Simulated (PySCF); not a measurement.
**B₂FH₄N: core binding energies at several levels of theory**

How much do the core binding energies of B₂FH₄N (`BNBF`) depend on the level of theory, and what does each level cost?

Computed with PySCF 2.14.0, with density-fitted response routines of our own, on a single molecule in the gas phase. Atoms count from 0, in the outputs and in this text.

### 1 The starting structure

8 atoms, charge 0, multiplicity 1; geometry from: GFN2-xTB. The atoms were then displaced at random by about 0.01 Å, so the start is not that level's minimum.

Bonds of the start (Å): B0–N1 1.42, N1–B2 1.42, B2–F3 1.28, B0–H4 1.15, B0–H5 1.19, N1–H6 1.01, B2–H7 1.17.

### 2 Geometry optimisation at PBE0-D3(BJ)/def2-SVP

Job settings and geometry (Å):

```
{"job": {"xc": "PBE0", "basis": "def2-SVP", "d3": "d3bj", "grid": 1, "shake": 0.01, "kind": "geom"}, "charge": 0, "multiplicity": 1}
B      1.300690     0.260390    -0.048070
N      0.042890    -0.374860    -0.232310
B     -1.251200     0.015230     0.209140
F     -2.219040    -0.773890    -0.083970
H      2.246740    -0.191990    -0.517410
H      1.292070     1.293580     0.543120
H      0.070620    -1.242390    -0.748160
H     -1.427630     0.994790     0.825190
```

Launch:

```bash
OMP_NUM_THREADS=1 python probes_run.py task.json out
```

The driver reads the jobs from task.json and runs them one after another.

What it wrote:

```text
step   0  E = -206.42687623  max force = 0.038018
step   1  E = -206.43152512  max force = 0.010651
step   2  E = -206.43182348  max force = 0.005144
step   3  E = -206.43206413  max force = 0.001846
step   4  E = -206.43208615  max force = 0.001452
step   5  E = -206.43210037  max force = 0.001489
step   6  E = -206.43211606  max force = 0.000699
step   7  E = -206.43211988  max force = 0.000506
step   8  E = -206.43211678  max force = 0.000324
step   9  E = -206.43211236  max force = 0.000424
step  10  E = -206.43210875  max force = 0.000945
step  11  E = -206.43211031  max force = 0.000814
step  12  E = -206.43211133  max force = 0.000592
step  13  E = -206.43211221  max force = 0.000275
optimisation converged
```

Wall time 35 s (1 thread of Arm Neoverse N1, shared host); peak memory 0.32 GiB.

Relaxation path:

```csv
step,energy from step 0 (eV),largest force component (eV/Å)
0,0.0000,1.9550
1,-0.1265,0.5477
2,-0.1346,0.2645
3,-0.1412,0.0949
4,-0.1418,0.0747
5,-0.1422,0.0766
6,-0.1426,0.0359
7,-0.1427,0.0260
8,-0.1426,0.0167
9,-0.1425,0.0218
10,-0.1424,0.0486
11,-0.1424,0.0419
12,-0.1425,0.0304
13,-0.1425,0.0141
```

Distances of close pairs at the start and the end, largest changes first:

```csv
bond,before (Å),after (Å),change (Å)
B0–H4,1.149,1.208,+0.059
B2–F3,1.283,1.329,+0.046
B2–H7,1.171,1.205,+0.034
B0–H5,1.190,1.207,+0.017
N1–H6,1.010,1.017,+0.007
B0–N1,1.421,1.414,-0.007
N1–B2,1.422,1.423,+0.001
```

The next job starts from the end point, and lists it.

```csv
at the end point,value
point group (found at 0.08 Å tolerance),Cs
"rotational constants (GHz, main isotopes)","44.320, 4.173, 3.814"
dipole moment (D),0.99
```

### 3 Core-electron binding energies: SCAN, X2C

Job settings and geometry (Å):

```
{"job": {"kind": "xps"}, "charge": 0, "multiplicity": 1}
B      1.185760     0.163855    -0.234063
N      0.036456    -0.643831    -0.393962
B     -1.252836    -0.366037     0.140721
F     -2.231757    -1.239200    -0.070171
H      2.233000    -0.190582    -0.721085
H      1.094323     1.193063     0.389712
H      0.127890    -1.510476    -0.918586
H     -1.476004     0.633638     0.774538
```

With the program's defaults for keys left out, this is: delta-SCF UKS SCAN, pcX-2 on the ionised atom, pcseg-1 elsewhere, spin-free X2C.

What it wrote:

```text
ground state, core basis on atom 0 (B), 107 functions
  cycle   1  E = -206.78839092  |g| = 5.11e-01
  cycle   2  E = -206.72228904  |g| = 8.08e-01
  cycle   3  E = -206.83726944  |g| = 8.06e-02
  cycle   4  E = -206.83860603  |g| = 2.73e-02
  cycle   5  E = -206.83875021  |g| = 1.17e-02
  cycle   6  E = -206.83878095  |g| = 2.99e-03
  cycle   7  E = -206.83878340  |g| = 8.44e-04
  cycle   8  E = -206.83878312  |g| = 1.69e-04
  E(ground) = -206.83939239 Eh
hole in B 1s of atom 0
  cycle   1  E = -199.21786818  |g| = 1.15e+00
  cycle   2  E = -197.07212429  |g| = 1.98e+00
  cycle   3  E = -199.36737270  |g| = 7.59e-01
  cycle   4  E = -199.58491530  |g| = 2.30e-01
  cycle   5  E = -199.59096475  |g| = 2.27e-01
  cycle   6  E = -199.61452128  |g| = 6.23e-02
  cycle   7  E = -199.61623129  |g| = 1.97e-02
  cycle   8  E = -199.61645236  |g| = 6.89e-03
  cycle   9  E = -199.61654340  |g| = 4.17e-03
  cycle  10  E = -199.61658711  |g| = 3.13e-03
  cycle  11  E = -199.61662508  |g| = 1.56e-03
  cycle  12  E = -199.61663291  |g| = 6.29e-04
  cycle  13  E = -199.61663359  |g| = 2.25e-04
  E(ion) = -199.61758741 Eh   <S^2> = 0.8282   hole on atom = 1.000   binding energy = 196.515 eV
ground state, core basis on atom 1 (N), 107 functions
  cycle   1  E = -206.85841384  |g| = 7.17e-02
  cycle   2  E = -206.85841723  |g| = 7.32e-03
  cycle   3  E = -206.85841138  |g| = 9.05e-03
  cycle   4  E = -206.85843215  |g| = 1.37e-03
  cycle   5  E = -206.85843142  |g| = 2.45e-04
  E(ground) = -206.85576546 Eh
hole in N 1s of atom 1
  cycle   1  E = -191.25392212  |g| = 1.86e+00
  cycle   2  E = -190.72541563  |g| = 2.01e+00
  cycle   3  E = -191.89226992  |g| = 4.23e-01
  cycle   4  E = -191.91208844  |g| = 3.40e-01
  cycle   5  E = -191.94828479  |g| = 4.37e-02
  cycle   6  E = -191.94893883  |g| = 6.49e-03
  cycle   7  E = -191.94895990  |g| = 2.29e-03
  cycle   8  E = -191.94896336  |g| = 8.90e-04
  cycle   9  E = -191.94896523  |g| = 2.08e-04
  E(ion) = -191.94482099 Eh   <S^2> = 0.7650   hole on atom = 1.000   binding energy = 405.747 eV
ground state, core basis on atom 2 (B), 107 functions
  cycle   1  E = -206.84309198  |g| = 5.33e-02
  cycle   2  E = -206.84297913  |g| = 4.12e-02
  cycle   3  E = -206.84322945  |g| = 2.11e-02
  cycle   4  E = -206.84329641  |g| = 5.51e-03
  cycle   5  E = -206.84330250  |g| = 8.96e-04
  cycle   6  E = -206.84330296  |g| = 3.09e-04
  E(ground) = -206.84458394 Eh
hole in B 1s of atom 2
  cycle   1  E = -199.17237694  |g| = 1.16e+00
  cycle   2  E = -197.30588898  |g| = 1.82e+00
  cycle   3  E = -199.32302090  |g| = 5.78e-01
  cycle   4  E = -199.53952512  |g| = 1.93e-01
  cycle   5  E = -199.54855979  |g| = 1.47e-01
  cycle   6  E = -199.55644500  |g| = 3.45e-02
  cycle   7  E = -199.55705495  |g| = 9.47e-03
  cycle   8  E = -199.55709782  |g| = 1.16e-02
  cycle   9  E = -199.55716743  |g| = 4.48e-03
  cycle  10  E = -199.55719537  |g| = 1.79e-03
  cycle  11  E = -199.55720212  |g| = 4.16e-04
  E(ion) = -199.55945635 Eh   <S^2> = 0.7948   hole on atom = 1.000   binding energy = 198.238 eV
ground state, core basis on atom 3 (F), 107 functions
  cycle   1  E = -206.88973540  |g| = 1.23e-01
  cycle   2  E = -206.88904459  |g| = 8.79e-02
  cycle   3  E = -206.88945837  |g| = 6.70e-02
  cycle   4  E = -206.89004100  |g| = 4.26e-03
  cycle   5  E = -206.89004538  |g| = 1.03e-03
  cycle   6  E = -206.89004521  |g| = 1.65e-04
  E(ground) = -206.89193648 Eh
hole in F 1s of atom 3
  cycle   1  E = -180.52517133  |g| = 2.58e+00
  cycle   2  E = -180.49408976  |g| = 2.10e+00
  cycle   3  E = -181.34897823  |g| = 3.84e-01
  cycle   4  E = -181.33669550  |g| = 3.73e-01
  cycle   5  E = -181.40632693  |g| = 3.36e-02
  cycle   6  E = -181.40686762  |g| = 9.25e-03
  cycle   7  E = -181.40691033  |g| = 2.37e-03
  cycle   8  E = -181.40691323  |g| = 9.08e-04
  cycle   9  E = -181.40691334  |g| = 2.38e-04
  E(ion) = -181.41557516 Eh   <S^2> = 0.7563   hole on atom = 1.000   binding energy = 693.247 eV
```

It took 21 s on 1 thread of Arm Neoverse N1, shared host; peak memory 0.35 GiB.

Binding energies by hole, beside the orbital energy of the ground state; the difference holds orbital relaxation and, for a density functional, its self-interaction error:

```csv
hole,stands for,environment,ΔSCF (eV),−ε (eV),⟨S²⟩
B1s on B0,B0,"boron bonded to N, 2 H",196.52,180.5,0.828
N1s on N1,N1,"nitrogen bonded to 2 B, H",405.75,386.5,0.765
B1s on B2,B2,"boron bonded to F, N, H",198.24,181.8,0.795
F1s on F3,F3,fluorine bonded to B,693.25,667.0,0.756
```

### 4 Core holes by ΔSCF: B3LYP, X2C

The job, as its differences from that of step 3:

```diff
@@ -1,2 +1,2 @@
-{"job": {"kind": "xps"}, "charge": 0, "multiplicity": 1}
+{"job": {"kind": "xps", "xc": "B3LYP"}, "charge": 0, "multiplicity": 1}
 B      1.185760     0.163855    -0.234063
```

With the program's defaults for keys left out, this is: delta-SCF UKS B3LYP, pcX-2 on the ionised atom, pcseg-1 elsewhere, spin-free X2C.

What it wrote:

```text
ground state, core basis on atom 0 (B), 107 functions
  cycle   1  E = -206.89119814  |g| = 4.75e-01
  cycle   2  E = -206.85124824  |g| = 6.97e-01
  cycle   3  E = -206.93393073  |g| = 5.01e-02
  cycle   4  E = -206.93443490  |g| = 2.00e-02
  cycle   5  E = -206.93451291  |g| = 8.34e-03
  cycle   6  E = -206.93452690  |g| = 1.75e-03
  cycle   7  E = -206.93452725  |g| = 3.03e-04
  E(ground) = -206.93448157 Eh
hole in B 1s of atom 0
  cycle   1  E = -199.29922465  |g| = 1.16e+00
  cycle   2  E = -197.33934333  |g| = 1.88e+00
  cycle   3  E = -199.48346745  |g| = 6.92e-01
  cycle   4  E = -199.67314369  |g| = 2.17e-01
  cycle   5  E = -199.68958567  |g| = 1.68e-01
  cycle   6  E = -199.70067100  |g| = 4.95e-02
  cycle   7  E = -199.70170872  |g| = 1.76e-02
  cycle   8  E = -199.70184982  |g| = 4.72e-03
  cycle   9  E = -199.70188904  |g| = 2.05e-03
  cycle  10  E = -199.70191074  |g| = 7.35e-04
  cycle  11  E = -199.70191408  |g| = 1.83e-04
  E(ion) = -199.70185703 Eh   <S^2> = 0.7765   hole on atom = 1.000   binding energy = 196.810 eV
ground state, core basis on atom 1 (N), 107 functions
  cycle   1  E = -206.94994360  |g| = 5.39e-02
  cycle   2  E = -206.94985491  |g| = 2.87e-02
  cycle   3  E = -206.94989160  |g| = 2.60e-02
  cycle   4  E = -206.95002257  |g| = 2.20e-03
  cycle   5  E = -206.95002407  |g| = 3.74e-04
  E(ground) = -206.94984006 Eh
hole in N 1s of atom 1
  cycle   1  E = -191.35512059  |g| = 1.87e+00
  cycle   2  E = -190.93616371  |g| = 1.96e+00
  cycle   3  E = -192.01036162  |g| = 3.21e-01
  cycle   4  E = -192.02900291  |g| = 2.12e-01
  cycle   5  E = -192.04302375  |g| = 2.75e-02
  cycle   6  E = -192.04328033  |g| = 2.78e-03
  cycle   7  E = -192.04328533  |g| = 9.77e-04
  cycle   8  E = -192.04328595  |g| = 3.23e-04
  E(ion) = -192.04312074 Eh   <S^2> = 0.7582   hole on atom = 1.000   binding energy = 405.632 eV
ground state, core basis on atom 2 (B), 107 functions
  cycle   1  E = -206.93925818  |g| = 4.02e-02
  cycle   2  E = -206.93916962  |g| = 3.37e-02
  cycle   3  E = -206.93936203  |g| = 1.33e-02
  cycle   4  E = -206.93939623  |g| = 2.61e-03
  cycle   5  E = -206.93939743  |g| = 6.61e-04
  cycle   6  E = -206.93939800  |g| = 1.16e-04
  E(ground) = -206.93952512 Eh
hole in B 1s of atom 2
  cycle   1  E = -199.25369595  |g| = 1.16e+00
  cycle   2  E = -197.49980600  |g| = 1.75e+00
  cycle   3  E = -199.43463801  |g| = 5.50e-01
  cycle   4  E = -199.62695291  |g| = 1.67e-01
  cycle   5  E = -199.63522028  |g| = 1.29e-01
  cycle   6  E = -199.64129898  |g| = 3.02e-02
  cycle   7  E = -199.64170124  |g| = 1.57e-02
  cycle   8  E = -199.64180753  |g| = 4.04e-03
  cycle   9  E = -199.64182633  |g| = 1.36e-03
  cycle  10  E = -199.64183277  |g| = 5.68e-04
  cycle  11  E = -199.64183371  |g| = 1.42e-04
  E(ion) = -199.64196073 Eh   <S^2> = 0.7665   hole on atom = 1.000   binding energy = 198.577 eV
ground state, core basis on atom 3 (F), 107 functions
  cycle   1  E = -206.98992166  |g| = 8.47e-02
  cycle   2  E = -206.98973661  |g| = 5.15e-02
  cycle   3  E = -206.98989995  |g| = 3.89e-02
  cycle   4  E = -206.99010563  |g| = 3.54e-03
  cycle   5  E = -206.99010863  |g| = 7.96e-04
  cycle   6  E = -206.99010827  |g| = 1.44e-04
  E(ground) = -206.98975368 Eh
hole in F 1s of atom 3
  cycle   1  E = -180.63609352  |g| = 2.60e+00
  cycle   2  E = -180.70826168  |g| = 2.06e+00
  cycle   3  E = -181.49442699  |g| = 3.03e-01
  cycle   4  E = -181.49263975  |g| = 2.63e-01
  cycle   5  E = -181.52432683  |g| = 1.50e-02
  cycle   6  E = -181.52441905  |g| = 3.71e-03
  cycle   7  E = -181.52442758  |g| = 6.18e-04
  cycle   8  E = -181.52442784  |g| = 2.83e-04
  E(ion) = -181.52427047 Eh   <S^2> = 0.7543   hole on atom = 1.000   binding energy = 692.951 eV
```

Run time: 21 s. Hardware: 1 thread of Arm Neoverse N1, shared host; peak memory 0.4 GiB.

The holes in one table. −ε is the ground-state orbital energy:

```csv
hole,stands for,environment,ΔSCF (eV),−ε (eV),⟨S²⟩
B1s on B0,B0,"boron bonded to N, 2 H",196.81,184.1,0.777
N1s on N1,N1,"nitrogen bonded to 2 B, H",405.63,390.2,0.758
B1s on B2,B2,"boron bonded to F, N, H",198.58,185.4,0.767
F1s on F3,F3,fluorine bonded to B,692.95,672.4,0.754
```

### 5 X-ray photoelectron lines: PBE0, X2C

The job, as its differences from that of step 4:

```diff
@@ -1,2 +1,2 @@
-{"job": {"kind": "xps", "xc": "B3LYP"}, "charge": 0, "multiplicity": 1}
+{"job": {"kind": "xps", "xc": "PBE0"}, "charge": 0, "multiplicity": 1}
 B      1.185760     0.163855    -0.234063
```

Method: delta-SCF UKS PBE0, pcX-2 on the ionised atom, pcseg-1 elsewhere, spin-free X2C.

What it wrote:

```text
ground state, core basis on atom 0 (B), 107 functions
  cycle   1  E = -206.64532987  |g| = 4.27e-01
  cycle   2  E = -206.62475881  |g| = 5.75e-01
  cycle   3  E = -206.68006965  |g| = 4.33e-02
  cycle   4  E = -206.68041238  |g| = 1.82e-02
  cycle   5  E = -206.68047595  |g| = 7.07e-03
  cycle   6  E = -206.68048751  |g| = 1.31e-03
  cycle   7  E = -206.68048766  |g| = 2.32e-04
  E(ground) = -206.68042158 Eh
hole in B 1s of atom 0
  cycle   1  E = -199.07080847  |g| = 1.16e+00
  cycle   2  E = -198.08397638  |g| = 1.58e+00
  cycle   3  E = -199.34034869  |g| = 5.22e-01
  cycle   4  E = -199.45843255  |g| = 1.79e-01
  cycle   5  E = -199.47025811  |g| = 6.39e-02
  cycle   6  E = -199.47197911  |g| = 2.86e-02
  cycle   7  E = -199.47241656  |g| = 1.58e-02
  cycle   8  E = -199.47267798  |g| = 6.91e-03
  cycle   9  E = -199.47289480  |g| = 3.80e-03
  cycle  10  E = -199.47298238  |g| = 1.17e-03
  cycle  11  E = -199.47298447  |g| = 2.84e-04
  E(ion) = -199.47289707 Eh   <S^2> = 0.7994   hole on atom = 1.000   binding energy = 196.127 eV
ground state, core basis on atom 1 (N), 107 functions
  cycle   1  E = -206.69700653  |g| = 7.28e-02
  cycle   2  E = -206.69695367  |g| = 2.34e-02
  cycle   3  E = -206.69691016  |g| = 2.80e-02
  cycle   4  E = -206.69706529  |g| = 1.33e-03
  cycle   5  E = -206.69706473  |g| = 2.71e-04
  E(ground) = -206.69687950 Eh
hole in N 1s of atom 1
  cycle   1  E = -191.11710842  |g| = 1.87e+00
  cycle   2  E = -190.82040016  |g| = 1.85e+00
  cycle   3  E = -191.77826583  |g| = 2.98e-01
  cycle   4  E = -191.79696722  |g| = 1.77e-01
  cycle   5  E = -191.80677803  |g| = 2.41e-02
  cycle   6  E = -191.80697770  |g| = 2.51e-03
  cycle   7  E = -191.80698312  |g| = 9.86e-04
  cycle   8  E = -191.80698362  |g| = 3.32e-04
  E(ion) = -191.80679616 Eh   <S^2> = 0.7601   hole on atom = 1.000   binding energy = 405.180 eV
ground state, core basis on atom 2 (B), 107 functions
  cycle   1  E = -206.68547668  |g| = 5.25e-02
  cycle   2  E = -206.68536808  |g| = 3.70e-02
  cycle   3  E = -206.68558002  |g| = 1.80e-02
  cycle   4  E = -206.68564703  |g| = 2.48e-03
  cycle   5  E = -206.68564953  |g| = 5.71e-04
  cycle   6  E = -206.68564843  |g| = 7.81e-05
  E(ground) = -206.68573303 Eh
hole in B 1s of atom 2
  cycle   1  E = -199.02655083  |g| = 1.16e+00
  cycle   2  E = -197.38593988  |g| = 1.67e+00
  cycle   3  E = -199.20660650  |g| = 5.49e-01
  cycle   4  E = -199.39852584  |g| = 1.62e-01
  cycle   5  E = -199.40834212  |g| = 1.17e-01
  cycle   6  E = -199.41346951  |g| = 2.63e-02
  cycle   7  E = -199.41380418  |g| = 1.34e-02
  cycle   8  E = -199.41389085  |g| = 4.97e-03
  cycle   9  E = -199.41392532  |g| = 2.03e-03
  cycle  10  E = -199.41394363  |g| = 8.31e-04
  cycle  11  E = -199.41394647  |g| = 2.06e-04
  E(ion) = -199.41403436 Eh   <S^2> = 0.7779   hole on atom = 1.000   binding energy = 197.873 eV
ground state, core basis on atom 3 (F), 107 functions
  cycle   1  E = -206.73710550  |g| = 1.11e-01
  cycle   2  E = -206.73699395  |g| = 4.35e-02
  cycle   3  E = -206.73697942  |g| = 4.51e-02
  cycle   4  E = -206.73725950  |g| = 2.57e-03
  cycle   5  E = -206.73726159  |g| = 6.04e-04
  cycle   6  E = -206.73726187  |g| = 1.17e-04
  E(ground) = -206.73698650 Eh
hole in F 1s of atom 3
  cycle   1  E = -180.40264559  |g| = 2.59e+00
  cycle   2  E = -180.56842844  |g| = 1.95e+00
  cycle   3  E = -181.27204436  |g| = 2.66e-01
  cycle   4  E = -181.27458048  |g| = 2.08e-01
  cycle   5  E = -181.29420114  |g| = 1.23e-02
  cycle   6  E = -181.29426224  |g| = 2.99e-03
  cycle   7  E = -181.29426786  |g| = 5.82e-04
  cycle   8  E = -181.29426784  |g| = 2.52e-04
  E(ion) = -181.29416906 Eh   <S^2> = 0.7549   hole on atom = 1.000   binding energy = 692.334 eV
```

Run time: 21 s. Hardware: 1 thread of Arm Neoverse N1, shared host; peak memory 0.4 GiB.

The holes in one table. −ε is the ground-state orbital energy:

```csv
hole,stands for,environment,ΔSCF (eV),−ε (eV),⟨S²⟩
B1s on B0,B0,"boron bonded to N, 2 H",196.13,185.0,0.799
N1s on N1,N1,"nitrogen bonded to 2 B, H",405.18,392.1,0.760
B1s on B2,B2,"boron bonded to F, N, H",197.87,186.3,0.778
F1s on F3,F3,fluorine bonded to B,692.33,674.8,0.755
```

### 6 X-ray photoelectron lines: PBE, X2C

The job, as its differences from that of step 5:

```diff
@@ -1,2 +1,2 @@
-{"job": {"kind": "xps", "xc": "PBE0"}, "charge": 0, "multiplicity": 1}
+{"job": {"kind": "xps", "xc": "PBE"}, "charge": 0, "multiplicity": 1}
 B      1.185760     0.163855    -0.234063
```

Level: delta-SCF UKS PBE, pcX-2 on the ionised atom, pcseg-1 elsewhere, spin-free X2C.

What it wrote:

```text
ground state, core basis on atom 0 (B), 107 functions
  cycle   1  E = -206.61612420  |g| = 4.76e-01
  cycle   2  E = -206.53466349  |g| = 8.35e-01
  cycle   3  E = -206.66168127  |g| = 8.85e-02
  cycle   4  E = -206.66366091  |g| = 2.47e-02
  cycle   5  E = -206.66379757  |g| = 1.01e-02
  cycle   6  E = -206.66381885  |g| = 3.62e-03
  cycle   7  E = -206.66382146  |g| = 8.65e-04
  cycle   8  E = -206.66382130  |g| = 8.82e-05
  E(ground) = -206.66375056 Eh
hole in B 1s of atom 0
  cycle   1  E = -199.06597164  |g| = 1.17e+00
  cycle   2  E = -196.68690510  |g| = 2.12e+00
  cycle   3  E = -199.20120850  |g| = 7.99e-01
  cycle   4  E = -199.43580457  |g| = 2.76e-01
  cycle   5  E = -199.43027063  |g| = 2.95e-01
  cycle   6  E = -199.47068075  |g| = 7.81e-02
  cycle   7  E = -199.47324471  |g| = 2.08e-02
  cycle   8  E = -199.47343109  |g| = 4.50e-03
  cycle   9  E = -199.47345368  |g| = 1.73e-03
  cycle  10  E = -199.47345934  |g| = 6.17e-04
  cycle  11  E = -199.47346037  |g| = 1.85e-04
  E(ion) = -199.47336884 Eh   <S^2> = 0.7882   hole on atom = 1.000   binding energy = 195.660 eV
ground state, core basis on atom 1 (N), 107 functions
  cycle   1  E = -206.67960327  |g| = 9.15e-02
  cycle   2  E = -206.67930819  |g| = 4.39e-02
  cycle   3  E = -206.67894611  |g| = 6.16e-02
  cycle   4  E = -206.67971209  |g| = 5.24e-03
  cycle   5  E = -206.67971753  |g| = 8.14e-04
  cycle   6  E = -206.67971813  |g| = 2.61e-04
  E(ground) = -206.67949534 Eh
hole in N 1s of atom 1
  cycle   1  E = -191.10942507  |g| = 1.88e+00
  cycle   2  E = -190.25463304  |g| = 2.27e+00
  cycle   3  E = -191.72358418  |g| = 4.77e-01
  cycle   4  E = -191.73169112  |g| = 4.55e-01
  cycle   5  E = -191.79894612  |g| = 5.67e-02
  cycle   6  E = -191.80010379  |g| = 7.10e-03
  cycle   7  E = -191.80012471  |g| = 1.87e-03
  cycle   8  E = -191.80012689  |g| = 3.39e-04
  E(ion) = -191.79991071 Eh   <S^2> = 0.7583   hole on atom = 1.000   binding energy = 404.894 eV
ground state, core basis on atom 2 (B), 107 functions
  cycle   1  E = -206.66831477  |g| = 6.33e-02
  cycle   2  E = -206.66787782  |g| = 5.56e-02
  cycle   3  E = -206.66827336  |g| = 3.40e-02
  cycle   4  E = -206.66850948  |g| = 6.49e-03
  cycle   5  E = -206.66851959  |g| = 1.68e-03
  cycle   6  E = -206.66852015  |g| = 2.77e-04
  E(ground) = -206.66863357 Eh
hole in B 1s of atom 2
  cycle   1  E = -199.02272688  |g| = 1.17e+00
  cycle   2  E = -196.93808668  |g| = 1.97e+00
  cycle   3  E = -199.16010809  |g| = 6.11e-01
  cycle   4  E = -199.39147925  |g| = 2.35e-01
  cycle   5  E = -199.40116537  |g| = 1.94e-01
  cycle   6  E = -199.41495257  |g| = 5.56e-02
  cycle   7  E = -199.41609461  |g| = 3.61e-02
  cycle   8  E = -199.41662647  |g| = 2.87e-03
  cycle   9  E = -199.41663323  |g| = 9.05e-04
  cycle  10  E = -199.41663504  |g| = 3.82e-04
  E(ion) = -199.41675406 Eh   <S^2> = 0.7723   hole on atom = 1.000   binding energy = 197.334 eV
ground state, core basis on atom 3 (F), 107 functions
  cycle   1  E = -206.71912031  |g| = 1.40e-01
  cycle   2  E = -206.71844101  |g| = 7.94e-02
  cycle   3  E = -206.71810526  |g| = 9.34e-02
  cycle   4  E = -206.71937908  |g| = 7.69e-03
  cycle   5  E = -206.71939402  |g| = 2.01e-03
  cycle   6  E = -206.71939485  |g| = 4.15e-04
  E(ground) = -206.71901470 Eh
hole in F 1s of atom 3
  cycle   1  E = -180.38742677  |g| = 2.61e+00
  cycle   2  E = -180.07516447  |g| = 2.36e+00
  cycle   3  E = -181.17220133  |g| = 5.14e-01
  cycle   4  E = -181.11916955  |g| = 5.77e-01
  cycle   5  E = -181.28326114  |g| = 4.69e-02
  cycle   6  E = -181.28425844  |g| = 1.63e-02
  cycle   7  E = -181.28440522  |g| = 3.75e-03
  cycle   8  E = -181.28441408  |g| = 1.00e-03
  cycle   9  E = -181.28441434  |g| = 1.31e-04
  E(ion) = -181.28428122 Eh   <S^2> = 0.7539   hole on atom = 1.000   binding energy = 692.114 eV
```

It took 14 s on 1 thread of Arm Neoverse N1, shared host; peak memory 0.4 GiB.

Binding energies by hole, beside the orbital energy of the ground state; the difference holds orbital relaxation and, for a density functional, its self-interaction error:

```csv
hole,stands for,environment,ΔSCF (eV),−ε (eV),⟨S²⟩
B1s on B0,B0,"boron bonded to N, 2 H",195.66,177.4,0.788
N1s on N1,N1,"nitrogen bonded to 2 B, H",404.89,381.3,0.758
B1s on B2,B2,"boron bonded to F, N, H",197.33,178.7,0.772
F1s on F3,F3,fluorine bonded to B,692.11,660.9,0.754
```

[end of part 1 of 2]
